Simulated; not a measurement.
# PbS: the cost of one run

Computed with an electronic-structure code (reference: DFT PBE, plane waves, PAW, scalar-relativistic, collinear spin, unless a step's input says otherwise).

## 1. The system as given

It takes space group Fm-3m (No. 225, cubic). Conventional cell: a = 5.900 Å, b = 5.900 Å, c = 5.900 Å, α = 90.00°, β = 90.00°, γ = 90.00°. Pb (site symmetry m-3m) has 6 S at 2.95 Å as nearest neighbours. S (site symmetry m-3m) has 6 Pb at 2.95 Å as nearest neighbours.

As a file:

```cif
data_structure
_symmetry_space_group_name_H-M 'P 1'
_symmetry_Int_Tables_number 1
_cell_length_a 4.1717
_cell_length_b 4.1717
_cell_length_c 4.1717
_cell_angle_alpha 60.000
_cell_angle_beta 60.000
_cell_angle_gamma 60.000
_cell_volume 51.34
loop_
_atom_site_label
_atom_site_type_symbol
_atom_site_fract_x
_atom_site_fract_y
_atom_site_fract_z
_atom_site_occupancy
Pb1 Pb 0.00000 0.00000 0.00000 1
S1 S 0.50000 0.50000 0.50000 1
```

## 2. Reference

The input, input.yaml:

```yaml
crystal:
  lattice:
    - [0.0, 2.949836, 2.949836]
    - [2.949836, 0.0, 2.949836]
    - [2.949836, 2.949836, 0.0]
  atoms:
    - { symbol: Pb, position: [0.0, 0.0, 0.0] }
    - { symbol: S, position: [0.5, 0.5, 0.5] }
kpoints:
  mp_grid: { grid: [5, 5, 5], shift: [0, 0, 0] }
magnetization:
  spin_polarized: true
scf:
  occupations: { method: fermi_dirac, width: 0.0236 }
hamiltonian:
  pseudopotentials: { kind: paw }
  xc: pbe
basis:
  ecutwfc: 420
total_charge: 1.0
output:
  forces: true
  stress: true
  eigenvalues: true
```

The run is started by

```
$ dft run input.yaml --threads 1 --pin off --max-ram 2560MiB --backend cpu --events-out ev --progress --plain --runs-dir out
```

What time and memory should one allow on 1 thread of Intel Xeon Platinum 8375C at 2.90GHz (Ice Lake), shared host?

About 1.4 s, with a peak of 0.34 GiB.
